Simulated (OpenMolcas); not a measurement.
# A workflow on C

Wanted: a series of 9 runs (ROHF/6-31G*, CASSCF(4,4)/6-31G*, CASPT2(4,4)/6-31G*, CASPT2[IPEA 0](4,4)/6-31G*, SC-NEVPT2(4,4)/6-31G*, PC-NEVPT2(4,4)/6-31G*, MC-PDFT[tPBE](4,4)/6-31G*, MC-PDFT[ftPBE](4,4)/6-31G*, and more) of C. 

The results are computed with OpenMolcas 26.06.

## (1) A single-point energy at ROHF/6-31G(d) (spherical functions) (run 1)

step1.input reads:

```
* C Hartree-Fock

&GATEWAY
 BASLIB = $CurrDir
 COORD
 1
 angstrom
 C        0.000000       0.000000       0.000000
 BASIS = 6-31Gs
 GROUP = NoSym

&SEWARD

&SCF
 UHF
 SPIN = 3
 PRORBITALS = 1 2

&RASSCF
 FILEORB = $Project.UnaOrb
 SPIN = 3
 NACTEL = 2 0 0
 INACTIVE = 2
 RAS2 = 2
 OUTORBITALS = Canonical
 ORBLISTING = Nothing
```

The basis set 6-31G* is read from a file made from the Basis Set Exchange's data (not shown).

Started as:

```
$ export MOLCAS_MEM=1860
$ pymolcas step1.input > step1.log
```

What it wrote:

```text
--- Start Module: gateway ---
[...]
--- Stop Module: gateway /rc=_RC_ALL_IS_WELL_ ---
[...]
      Basis functions           14
[...]
--- Start Module: scf ---
[...]
       Convergence after  20 Iterations
[...]
::    Total SCF energy                                -37.6805766559
[...]
      Total spin, S                                     1.0015693819
[...]
--- Stop Module: scf /rc=_RC_ALL_IS_WELL_ ---
--- Start Module: rasscf ---
[...]
      Number of active orbitals                  2
[...]
      Spin quantum number                      1.0
[...]
      Active orbitals                            2
[...]
      Number of CSFs                             1
[...]
      Number of root(s) required                 1
[...]
      Convergence after  7 iterations
[...]
      printout of CI-coefficients larger than  0.05 for root  1
      energy=     -37.676885
      conf/sym  11     Coeff  Weight
             1  uu   1.00000 1.00000
      Natural orbitals and occupation numbers for root  1
      sym 1:   1.000000   1.000000
      ************************************************************************************************************************
      *                                                    Final results                                                     *
[...]
::    RASSCF root number  1 Total energy:    -37.67688504
[...]
      Total electronic charge=    6.000000
      Total            charge=   -0.000000
[...]
      Dipole Moment (debye):
      Origin of the operator (angstrom)=    0.0000    0.0000    0.0000
                   X=  1.1630E-13               Y=  9.0913E-14               Z= -4.9633E-15           Total=  1.4770E-13
      Quadrupole Moment (debye*angstrom):
[...]
--- Stop Module: rasscf /rc=_RC_ALL_IS_WELL_ ---
[...]
```

Run time: 1.6 s. Hardware: 1 thread of Intel Xeon 6975P-C (Granite Rapids), shared host; peak memory 0.37 GiB.

## (2) The C atom: a single-point energy at CASSCF(4,4)/6-31G(d) (spherical functions) (run 2)

step2.inp reads:

```
* C CASSCF
&GATEWAY
BASLIB=$CurrDir
COORD
1
angstrom
C        0.000000       0.000000       0.000000
BASIS=6-31Gs
GROUP=NoSym
&SEWARD
&RASSCF
FILEORB=$CurrDir/step1.RasOrb
SPIN=3
NACTEL=4 0 0
INACTIVE=1
RAS2=4
ORBLISTING=Nothing
ORBAPPEAR=Compact
```

The basis set 6-31G* is read from a file made from the Basis Set Exchange's data (not shown).

Run the same way, it converges to -37.69576 Eh (log not shown).

Runs 3 to 8 aren't shown in full; the table further down has their settings and results.

## (3) The C atom: the energy at MRCI(4,4)/6-31G(d) (spherical functions) (run 9)

step9.inp reads:

```
* C MRCI
&GATEWAY
BasLib=$CurrDir
Coord
1
angstrom
C        0.000000       0.000000       0.000000
Basis=6-31Gs
Group=NoSym
&SEWARD
&RASSCF
FileOrb=$CurrDir/step2.RasOrb
Spin=3
Nactel=4 0 0
Inactive=1
Ras2=4
OrbListing=Nothing
OrbAppear=Compact
&MOTRA
LumOrb
Frozen=1
&GUGA
Electrons=4
Spin=3
Inactive=0
Active=4
CIAll=1
&MRCI
SDCI
```

The basis set 6-31G* is read from a file made from the Basis Set Exchange's data (not shown).

Run the same way, it converges to -37.75131 Eh (log not shown).

## (4) The series

```
run                                             level   active rule  inactive  energy (Eh)  dipole moment (D) of the reference  wall time
  1                 ROHF/6-31G* (spherical functions)             –         –   -37.676885                                0.00      1.6 s
  2          CASSCF(4,4)/6-31G* (spherical functions)  full valence         1   -37.695762                                0.00      1.1 s
  3          CASPT2(4,4)/6-31G* (spherical functions)  full valence         1   -37.740606                                0.00      1.1 s
  4  CASPT2[IPEA 0](4,4)/6-31G* (spherical functions)  full valence         1   -37.744712                                0.00      1.1 s
  5       SC-NEVPT2(4,4)/6-31G* (spherical functions)  full valence         1   -37.739409                                0.00      1.1 s
  6       PC-NEVPT2(4,4)/6-31G* (spherical functions)  full valence         1   -37.739468                                0.00      1.1 s
  7   MC-PDFT[tPBE](4,4)/6-31G* (spherical functions)  full valence         1   -37.781122                                0.00      1.1 s
  8  MC-PDFT[ftPBE](4,4)/6-31G* (spherical functions)  full valence         1   -37.792525                                0.00      1.2 s
  9            MRCI(4,4)/6-31G* (spherical functions)  full valence         1   -37.751312                                0.00      1.1 s
```

## (5) Outcome

```
                                     quantity         value
                  C atom, run 9: total energy  -37.75131 Eh
C atom, run 9: dipole moment (CASSCF density)        0.00 D
```

What this shows: Below the ROHF energy at the same shape and in the same basis (6-31G*): CASSCF(4,4) -18.9 mEh; CASPT2(4,4) -63.7 mEh; CASPT2[IPEA 0](4,4) -67.8 mEh; SC-NEVPT2(4,4) -62.5 mEh; PC-NEVPT2(4,4) -62.6 mEh; MRCI(4,4) -74.4 mEh. Active-space methods hold only the correlation inside their space unless a perturbation or CI step follows. All runs together took 11 s, the longest 1.6 s.
